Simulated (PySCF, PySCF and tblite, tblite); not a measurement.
# C8H3ClN2: telling isomers apart by computed NMR, part 3 of 3

PySCF and tblite. Atoms count from 0.

## 16. Boltzmann average, isomer E: properties at PBE0/pcSseg-1

The job: settings as JSON, then the geometry in Å.

```
{"job": {"study": "conf", "smiles": "N#Cc1cc(Cl)cc(C#N)c1", "search": {"seed": 2177, "n_embed": 45, "ff_keep": 10, "window": 2.5, "nmax": 3, "temps": [250, 298.15, 350], "t_ref": 298.15, "order": 0.0005}, "level": {"nmr": {"xc": "PBE0", "basis": "pcSseg-1"}}, "kind": "conf"}, "charge": 0, "multiplicity": 1}
N     -2.871468    -2.486189     0.450183
C     -2.057095    -1.691887     0.321306
C     -1.046146    -0.710886     0.162076
C     -1.385910     0.641063     0.213141
C     -0.392662     1.595832     0.057404
Cl    -0.805144     3.270020     0.117840
C      0.927354     1.223821    -0.146705
C      1.253767    -0.131476    -0.196341
C      2.601046    -0.519683    -0.405949
N      3.687854    -0.837427    -0.575331
C      0.272550    -1.107294    -0.043308
H     -2.411177     0.936920     0.372523
H      1.695855     1.971683    -0.266032
H      0.530499    -2.154970    -0.082973
```

What it wrote:

```text
conformer  sym    E(xTB)   E(DFT)   G(298.15 K)  weight  dipole/D
    1     C2v     0.000    0.000    0.000   1.0000    2.850

mean shielding (ppm) by class
class atoms           250 K   298.15 K      350 K
  0 N  0,9          -56.464    -56.464    -56.464
  1 C  1,8           64.922     64.922     64.922
  2 C  2,7            66.52      66.52      66.52
  3 C  3,6           43.589     43.589     43.589
  4 C  4             38.213     38.213     38.213
  5 Cl 5             687.38     687.38     687.38
  6 C  10            44.312     44.312     44.312
  7 H  11,12         23.689     23.689     23.689
  8 H  13            23.678     23.678     23.678
```

Run time: 46 s. Hardware: 1 thread of Arm Neoverse V2, shared host. This counts the runs that the step sums up.

The search (ETKDG, MMFF94s, GFN2-xTB) embedded 45 structures, kept 1 distinct ones after the force field and 1 after xTB; 1 was carried on (window 2.5 kcal/mol at the search's own energies). Energies: PBE0/pcSseg-1 with D3(BJ).

Conformer by conformer (298 K):

| no. | group | mirror pair | ΔE xTB | ΔE DFT | ΔG | weight (%) | μ (D) | A, B, C (GHz) |
| --- | --- | --- | --- | --- | --- | --- | --- | --- |
| 1 | C2v | no | 0.00 | 0.00 | 0.00 | 100.0 | 2.85 | 0.92, 0.89, 0.45 |

Energies in kcal/mol. ΔG holds xTB vibrations and rotation, symmetry numbers and mirror pairs.

Shifts against references run at the same level ($^{15}$N NH3 267.7, $^{35}$Cl HCl 950, $^{1}$H TMS 31.72, $^{13}$C TMS 186.9 ppm of shielding), by class of atoms, at 298 K:

| atoms | environment | average |
| --- | --- | --- |
| C4 | aromatic carbon bearing chlorine | 148.7 |
| C3, C6 | aromatic CH | 143.3 |
| C10 | aromatic CH | 142.6 |
| C1, C8 | nitrile carbon | 122.0 |
| C2, C7 | substituted aromatic carbon | 120.4 |
| H13 | hydrogen on an aromatic CH | 8.04 |
| H11, H12 | hydrogen on an aromatic CH | 8.03 |
| N0, N9 | nitrile nitrogen | 324.2 |
| Cl5 | chlorine bonded to C | 262 |

## 17. Shieldings, isomer D, conformer 1: mPW1PW91/cc-pVDZ

The job: settings as JSON, then the geometry in Å.

```
{"job": {"xc": "mPW1PW91", "basis": "cc-pVDZ", "kind": "nmr", "pop": false}, "charge": 0, "multiplicity": 1}
N     -2.924943    -2.430324    -0.315758
C     -2.089668    -1.645909    -0.217253
C     -1.073128    -0.654879    -0.094382
C     -1.433107     0.691111     0.018913
C     -0.458845     1.669188     0.138587
C      0.881188     1.316493     0.146911
C      1.259759    -0.024484     0.034787
C      2.642872    -0.367235     0.045028
N      3.764053    -0.623297     0.055176
C      0.279282    -1.016238    -0.086691
Cl     0.730983    -2.659451    -0.225076
H     -2.483027     0.958756     0.011799
H     -0.745038     2.710448     0.225544
H      1.648941     2.075348     0.240248
```

What it wrote:

```text
coarse grid: 14296 points
cycle   1  E = -876.1382135878  dE =  2.193e+00  |g| = 6.425e-01  |ddm| = 8.250e+00
cycle   2  E = -875.6509165972  dE =  4.873e-01  |g| = 1.579e+00  |ddm| = 3.088e+00
cycle   3  E = -876.2445709477  dE = -5.937e-01  |g| = 7.171e-02  |ddm| = 2.162e+00
cycle   4  E = -876.2453852340  dE = -8.143e-04  |g| = 4.903e-02  |ddm| = 2.120e-01
cycle   5  E = -876.2458776853  dE = -4.925e-04  |g| = 1.941e-02  |ddm| = 9.182e-02
cycle   6  E = -876.2459839586  dE = -1.063e-04  |g| = 3.561e-03  |ddm| = 3.688e-02
cycle   7  E = -876.2459867693  dE = -2.811e-06  |g| = 9.837e-04  |ddm| = 6.675e-03
final grid: 139512 points
cycle   8  E = -876.2708867792  dE = -2.773e-05  |g| = 4.400e-03  |ddm| = 7.290e-02
cycle   9  E = -876.2708836324  dE =  3.147e-06  |g| = 5.702e-03  |ddm| = 1.993e-02
cycle  10  E = -876.2708916161  dE = -7.984e-06  |g| = 1.950e-03  |ddm| = 1.125e-02
cycle  11  E = -876.2708924283  dE = -8.122e-07  |g| = 4.932e-04  |ddm| = 3.008e-03
cycle  12  E = -876.2708924819  dE = -5.357e-08  |g| = 8.892e-05  |ddm| = 7.785e-04
cycle  13  E = -876.2708924831  dE = -1.221e-09  |g| = 5.477e-05  |ddm| = 2.053e-04
cycle  14  E = -876.2708924838  dE = -7.478e-10  |g| = 1.198e-05  |ddm| = 9.988e-05
converged SCF energy = -876.2708924838

GIAO shielding tensors (ppm)
atom      isotropic    diamagn.    paramagn.     s11        s22        s33       span
  0 N      -29.674     341.851    -371.525   -171.594   -152.117    234.689    406.283
  1 C       87.643     264.492    -176.849    -20.143     -8.732    291.805    311.947
  2 C       80.010     250.950    -170.940     -6.823     83.158    163.695    170.518
  3 C       60.759     252.629    -191.870    -38.851     40.487    180.641    219.492
  4 C       71.243     254.217    -182.974    -27.428     51.358    189.800    217.227
  5 C       60.765     252.631    -191.866    -38.841     40.487    180.648    219.489
  6 C       80.011     250.950    -170.939     -6.820     83.155    163.697    170.517
  7 C       87.642     264.491    -176.849    -20.143     -8.734    291.804    311.947
  8 N      -29.683     341.851    -371.534   -171.608   -152.122    234.681    406.288
  9 C       48.009     252.124    -204.115    -34.452     35.448    143.031    177.483
 10 Cl     720.090    1147.563    -427.473    538.157    706.076    916.036    377.879
 11 H       23.914      29.509      -5.594     20.514     23.067     28.162      7.647
 12 H       24.349      29.015      -4.667     21.125     24.719     27.202      6.077
 13 H       23.915      29.509      -5.594     20.514     23.068     28.161      7.647
```

Run time: 35 s. Hardware: 1 thread of Arm Neoverse V2, shared host.

Key values: HOMO -8.16 eV, LUMO -2.41 eV; dipole 4.77 D.

## 18. Single-point energy, isomer D, conformer 1: PBE0/def2-SVP

Changed since step 17:

```diff
@@ -1,2 +1,2 @@
-{"job": {"xc": "mPW1PW91", "basis": "cc-pVDZ", "kind": "nmr", "pop": false}, "charge": 0, "multiplicity": 1}
+{"job": {"xc": "PBE0", "basis": "def2-SVP", "kind": "sp"}, "charge": 0, "multiplicity": 1}
 N     -2.924943    -2.430324    -0.315758
```

What it wrote:

```text
coarse grid: 14296 points
cycle   1  E = -875.0285572162  dE =  2.044e+00  |g| = 6.330e-01  |ddm| = 5.458e+00
cycle   2  E = -874.5606010641  dE =  4.680e-01  |g| = 1.548e+00  |ddm| = 2.214e+00
cycle   3  E = -875.1320707155  dE = -5.715e-01  |g| = 6.768e-02  |ddm| = 1.556e+00
cycle   4  E = -875.1326573348  dE = -5.866e-04  |g| = 5.059e-02  |ddm| = 1.528e-01
cycle   5  E = -875.1331945467  dE = -5.372e-04  |g| = 1.878e-02  |ddm| = 7.087e-02
cycle   6  E = -875.1332936693  dE = -9.912e-05  |g| = 3.262e-03  |ddm| = 3.092e-02
cycle   7  E = -875.1332960238  dE = -2.354e-06  |g| = 9.003e-04  |ddm| = 4.478e-03
final grid: 139512 points
cycle   8  E = -875.2344594274  dE = -2.704e-05  |g| = 5.249e-03  |ddm| = 5.533e-02
cycle   9  E = -875.2344584894  dE =  9.380e-07  |g| = 5.709e-03  |ddm| = 1.749e-02
cycle  10  E = -875.2344668866  dE = -8.397e-06  |g| = 1.119e-03  |ddm| = 1.029e-02
cycle  11  E = -875.2344671613  dE = -2.747e-07  |g| = 4.114e-04  |ddm| = 1.833e-03
cycle  12  E = -875.2344672001  dE = -3.877e-08  |g| = 1.183e-04  |ddm| = 4.911e-04
cycle  13  E = -875.2344672025  dE = -2.443e-09  |g| = 5.589e-05  |ddm| = 1.376e-04
cycle  14  E = -875.2344672033  dE = -7.328e-10  |g| = 1.074e-05  |ddm| = 6.971e-05
converged SCF energy = -875.2344672033
```

Wall time 17 s (1 thread of Arm Neoverse V2, shared host).

This run: HOMO -8.19 eV, LUMO -2.46 eV; dipole 4.74 D.

## 19. The ensemble, isomer D: properties at mPW1PW91/cc-pVDZ

The job: settings as JSON, then the geometry in Å.

```
{"job": {"study": "conf", "smiles": "N#Cc1cccc(C#N)c1Cl", "search": {"seed": 2177, "n_embed": 45, "ff_keep": 10, "window": 2.5, "nmax": 3, "temps": [250, 298.15, 350], "t_ref": 298.15, "order": 0.0005}, "level": {"nmr": {"xc": "mPW1PW91", "basis": "cc-pVDZ"}, "sp": {"xc": "PBE0", "basis": "def2-SVP"}, "alter": {"geometry": "GFN1-xTB"}, "change": "mPW1PW91/cc-pVDZ; energies PBE0/def2-SVP; GFN1-xTB geometries"}, "kind": "conf"}, "charge": 0, "multiplicity": 1}
N     -2.924943    -2.430324    -0.315758
C     -2.089668    -1.645909    -0.217253
C     -1.073128    -0.654879    -0.094382
C     -1.433107     0.691111     0.018913
C     -0.458845     1.669188     0.138587
C      0.881188     1.316493     0.146911
C      1.259759    -0.024484     0.034787
C      2.642872    -0.367235     0.045028
N      3.764053    -0.623297     0.055176
C      0.279282    -1.016238    -0.086691
Cl     0.730983    -2.659451    -0.225076
H     -2.483027     0.958756     0.011799
H     -0.745038     2.710448     0.225544
H      1.648941     2.075348     0.240248
```

What it wrote:

```text
conformer  sym    E(xTB)   E(DFT)   G(298.15 K)  weight  dipole/D
    1     C2v     0.000    0.000    0.000   1.0000    4.744

mean shielding (ppm) by class
class atoms           250 K   298.15 K      350 K
  0 N  0,8          -29.679    -29.679    -29.679
  1 C  1,7           87.643     87.643     87.643
  2 C  2,6            80.01      80.01      80.01
  3 C  3,5           60.762     60.762     60.762
  4 C  4             71.243     71.243     71.243
  5 C  9             48.009     48.009     48.009
  6 Cl 10            720.09     720.09     720.09
  7 H  11,13         23.914     23.914     23.914
  8 H  12            24.349     24.349     24.349
```

It took 52 s on 1 thread of Arm Neoverse V2, shared host. This counts the runs that the step sums up.

Against the first level, at 298 K (shieldings, ppm; largest changes first):

| atoms | PBE0/pcSseg-1 | mPW1PW91/cc-pVDZ | change |
| --- | --- | --- | --- |
| Cl10 | 667 | 720 | +53 |
| N0, N8 | -64.4 | -29.7 | +34.7 |
| C1, C7 | 66.7 | 87.6 | +20.9 |
| C3, C5 | 42.8 | 60.8 | +18.0 |
| C9 | 31.1 | 48.0 | +16.9 |
| C4 | 54.4 | 71.2 | +16.8 |
| C2, C6 | 66.7 | 80.0 | +13.3 |
| H11, H13 | 23.65 | 23.91 | +0.26 |
| H12 | 24.09 | 24.35 | +0.26 |

Weights: from PBE0/pcSseg-1 energies 1: 100 %; from PBE0/def2-SVP energies 1: 100 % (with a dispersion term where the level has one and the same thermal terms, so they don't follow from the SCF energies alone). Times: 45 s and 52 s.

## 20. Which isomer fits the signals?

The job: settings as JSON, then the geometry in Å.

```
{"job": {"study": "set", "relation": "regioisomers", "members": [{"smiles": "[N:1]#[C:2][c:3]1[cH:4][cH:5][c:6]([Cl:7])[c:8]([C:9]#[N:10])[cH:11]1"}, {"smiles": "[N:1]#[C:2][c:3]1[cH:4][cH:5][cH:6][c:7]([Cl:8])[c:9]1[C:10]#[N:11]"}, {"smiles": "[N:1]#[C:2][c:3]1[cH:4][cH:5][c:6]([C:7]#[N:8])[c:9]([Cl:10])[cH:11]1"}, {"smiles": "[N:1]#[C:2][c:3]1[cH:4][cH:5][cH:6][c:7]([C:8]#[N:9])[c:10]1[Cl:11]"}, {"smiles": "[N:1]#[C:2][c:3]1[cH:4][c:5]([Cl:6])[cH:7][c:8]([C:9]#[N:10])[cH:11]1"}], "charge": 0, "search": {"seed": 2177, "n_embed": 45, "ff_keep": 10, "window": 2.5, "nmax": 3, "temps": [250, 298.15, 350], "t_ref": 298.15, "order": 0.0005}, "level": {"nmr": {"xc": "PBE0", "basis": "pcSseg-1"}}, "dp4": {"C": [2.0, 10], "H": [0.12, 10]}, "second_levels": [{"nmr": {"xc": "mPW1PW91", "basis": "cc-pVDZ"}, "wide": true, "sp": {"xc": "PBE0", "basis": "def2-SVP"}, "alter": {"geometry": "GFN1-xTB"}, "change": "mPW1PW91/cc-pVDZ; energies PBE0/def2-SVP; GFN1-xTB geometries"}], "kind": "set"}, "charge": 0, "multiplicity": 1}
N      3.483472    -1.494965    -0.673757
C      2.476108    -0.980688    -0.493181
C      1.231468    -0.343199    -0.270824
C      1.103916     1.033466    -0.475091
C     -0.109526     1.656412    -0.259367
C     -1.206352     0.916556     0.161542
Cl    -2.721071     1.689330     0.431880
C     -1.085552    -0.463727     0.368660
C     -2.197505    -1.229045     0.798505
N     -3.087876    -1.859304     1.145942
C      0.137210    -1.092062     0.150872
H      1.959503     1.604882    -0.802058
H     -0.215164     2.718144    -0.415404
H      0.230692    -2.156271     0.310115
```

What it wrote:

```text
isomer  G rel   conformers  SMILES
A     0.063      1   N#Cc1ccc(Cl)c(C#N)c1
B     2.247      1   N#Cc1cccc(Cl)c1C#N
C     0.295      1   N#Cc1ccc(C#N)c(Cl)c1
D     1.920      1   N#Cc1cccc(C#N)c1Cl
E     0.000      1   N#Cc1cc(Cl)cc(C#N)c1

signals of isomer D at the second level: probabilities [0.07021, 0.00181, 0.01459, 0.91338, 0.0]
```

The 5 candidates (regioisomers), with energies and dipoles from their ensembles above, at 298 K; shieldings at PBE0/pcSseg-1:

| isomer | SMILES | conformers | ΔE | ΔG | μ rms (D) |
| --- | --- | --- | --- | --- | --- |
| A | N#Cc1ccc(Cl)c(C#N)c1 | 1 | 0.30 | 0.06 | 3.82 |
| B | N#Cc1cccc(Cl)c1C#N | 1 | 2.45 | 2.25 | 7.09 |
| C | N#Cc1ccc(C#N)c(Cl)c1 | 1 | 0.53 | 0.29 | 1.06 |
| D | N#Cc1cccc(C#N)c1Cl | 1 | 1.67 | 1.92 | 5.00 |
| E | N#Cc1cc(Cl)cc(C#N)c1 | 1 | 0.00 | 0.00 | 2.85 |

Energies in kcal/mol.

The signals of isomer D, computed at a second level (mPW1PW91/cc-pVDZ on GFN1-xTB geometries), stand in for a spectrum. The test takes 8 C values, 3 H values (hydrogens on carbon alone). Each candidate's shieldings are matched to them as sorted lists by a straight-line fit, or by a shift alone where signals are few or close (slope 1; a small slope inflates the errors), and the errors are weighed by Student-t tails (C: width 2.0 ppm, H: width 0.12 ppm).

```csv
candidate,C slope,C mean error,C largest,H slope,H mean error,H largest,P(C),P(H),P(all)
A,1.01,2.2,4.5,1.00,0.11,0.17,51.4,4.3,7.0
B,0.81,2.6,6.7,1.00,0.15,0.23,5.6,1.0,0.2
C,0.82,2.4,5.4,1.00,0.11,0.17,11.3,4.0,1.5
D,0.97,2.3,4.3,1.00,0.00,0.00,31.7,90.4,91.3
E,0.82,3.8,11.1,1.00,0.19,0.29,0.0,0.2,0.0
```

Errors in ppm, probabilities in per cent.

## 21. Outcome

The summary covers parts 1 to 3.

| quantity | value |
| --- | --- |
| conformers, isomer A | 1; the first in weight is no. 1 (Cs), 100 % at 298 K |
| root-mean-square dipole, isomer A | 3.82 D |
| averaged $^{13}$C shifts, isomer A (PBE0/pcSseg-1) | 155.5, 146.5, 143.0, 136.7, 122.2, 120.0, 119.9, 116.7 ppm |
| averaged $^{1}$H shifts, isomer A (PBE0/pcSseg-1) | 8.22, 7.99, 7.82 ppm |
| conformers, isomer B | 1; the first in weight is no. 1 (Cs), 100 % at 298 K |
| root-mean-square dipole, isomer B | 7.09 D |
| averaged $^{13}$C shifts, isomer B (PBE0/pcSseg-1) | 152.8, 139.1, 138.3, 137.8, 124.3, 122.9, 120.8, 118.5 ppm |
| averaged $^{1}$H shifts, isomer B (PBE0/pcSseg-1) | 7.88, 7.87, 7.78 ppm |
| conformers, isomer C | 1; the first in weight is no. 1 (Cs), 100 % at 298 K |
| root-mean-square dipole, isomer C | 1.06 D |
| averaged $^{13}$C shifts, isomer C (PBE0/pcSseg-1) | 152.2, 141.6, 140.8, 137.5, 122.5, 122.1, 121.9, 120.5 ppm |
| averaged $^{1}$H shifts, isomer C (PBE0/pcSseg-1) | 8.01, 8.01, 7.83 ppm |
| conformers, isomer D | 1; the first in weight is no. 1 (C2v), 100 % at 298 K |
| root-mean-square dipole, isomer D | 5.00 D |
| averaged $^{13}$C shifts, isomer D (PBE0/pcSseg-1) | 155.8, 144.1, 132.5, 120.2, 120.2 ppm |
| averaged $^{1}$H shifts, isomer D (PBE0/pcSseg-1) | 8.06, 7.63 ppm |
| conformers, isomer E | 1; the first in weight is no. 1 (C2v), 100 % at 298 K |
| root-mean-square dipole, isomer E | 2.85 D |
| averaged $^{13}$C shifts, isomer E (PBE0/pcSseg-1) | 148.7, 143.3, 142.6, 122.0, 120.4 ppm |
| averaged $^{1}$H shifts, isomer E (PBE0/pcSseg-1) | 8.04, 8.03 ppm |
| lowest in free energy | A, C, E, within 0.5 kcal/mol of one another |
| signals of D (mPW1PW91/cc-pVDZ on GFN1-xTB geometries) | best fit D, 91 % |

The search found one conformer for isomer A in the window, so the averages are its own values. The search found one conformer for isomer B in the window, so the averages are its own values. The search found one conformer for isomer C in the window, so the averages are its own values. The search found one conformer for isomer D in the window, so the averages are its own values. The search found one conformer for isomer E in the window, so the averages are its own values. Going from PBE0/pcSseg-1 to mPW1PW91/cc-pVDZ moves Cl10 of isomer D most, by 53 ppm of raw shielding (the geometries differ too). The test names the right isomer, D, with 91 %. The stand-in spectrum is computed, so it shares conformers and some errors with the candidates; a measured one would test harder.
